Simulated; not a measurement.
The system is Hf2Pd2Se2Br2O3.

```
CELL_PARAMETERS angstrom
7.67722 -1.70971 0.00000
7.67722 1.70971 0.00000
-3.99941 0.00000 12.58754
ATOMIC_POSITIONS crystal
Hf 0.05486 0.05486 0.93856
Hf 0.39372 0.39372 0.71691
Pd 0.82080 0.82080 0.49036
Pd 0.67714 0.67714 0.25693
Se 0.07768 0.07768 0.15435
Se 0.21009 0.21009 0.41200
Br 0.41355 0.41355 0.95480
Br 0.75396 0.75396 0.71349
O 0.40299 0.40299 0.57873
O 0.61446 0.61446 0.92698
O 0.96906 0.96906 0.77831
```

The cell was built by a generator and needn't be a form met in nature.

- Program: an electronic-structure code
- Task: relaxation of cell and atoms
- Functional: r2SCAN
- Dispersion: rVV10
- Potentials or basis: built-in PAW
- Cutoff: 500 eV (not typed: the program's choice for these potentials)
- k mesh: 6 × 6 × 2
- Occupations: fermi-dirac, width 0.05 eV
- Spin: no spin polarisation

At the start: volume 30.04 Å³/atom.

**Question.** Where does the relaxation end?

**Answer.** It ends after 23 steps and the volume is 20.34 Å³/atom (-32.3 %); space group Cm (No. 8, to 0.05 Å).

Step by step:
```csv
step,energy change (eV),largest force (eV/Å),volume (Å³)
1,0.0000,0.5103,330.44
2,-0.0515,0.5486,314.78
3,-0.1006,0.1169,311.54
4,-0.1691,0.1301,295.58
5,-0.2287,0.2417,280.82
6,-0.3130,0.2242,265.53
7,-0.3777,0.2927,250.76
8,-0.3934,0.0989,249.41
9,-0.3941,0.1266,248.67
10,-0.4004,0.0961,246.60
11,-0.4033,0.0473,246.65
12,-0.4132,0.0504,243.19
13,-0.4256,0.1036,238.88
14,-0.4419,0.2097,233.15
15,-0.4585,0.2678,227.59
16,-0.4708,0.1901,224.16
17,-0.4793,0.0889,223.86
18,-0.4799,0.0699,224.54
19,-0.4810,0.0206,224.03
20,-0.4812,0.0249,223.99
21,-0.4815,0.0210,223.87
22,-0.4817,0.0116,223.79
23,-0.4615,0.0102,223.79
```

Final structure:
```xyz
11
Lattice="5.9619 -1.6974 0.8168 5.9619 1.6974 0.8168 -1.7666 0.0000 10.8152" Properties=species:S:1:pos:R:3 pbc="T T T"
Hf   -1.2830    0.0000   10.4640
Hf    3.6850    0.0000    8.2420
Pd    9.6863    0.0000    6.2621
Pd    7.3324    0.0000    3.8117
Se   -0.1853    0.0000    2.3018
Se    2.1472    0.0000    4.7570
Br    2.4887    0.0000   11.1555
Br    7.5470    0.0000    8.7748
O     4.5955    0.0000    6.6207
O     5.6339    0.0000   11.2780
O    10.3741    0.0000    9.9911
```

Caveat: the volume moved by over 15 %; the plane-wave basis is chosen anew once the cell has moved, so the energies of steps on either side of that aren't comparable; the PAW data sets come from PBE, with cores solved anew for the run's functional, which leaves a small shift of forces and pressure.

Time and hardware: the run behind this (11 atoms in its input) needed 18 min of wall time on 8 threads of Arm Neoverse V2, with a peak memory of 3 GiB. Launch command: `dft run input.yaml --threads 8 --pin off --max-ram 20480MiB --backend cpu --events-out ev --progress --plain --runs-dir out`. The host was shared, and the program was a development build.
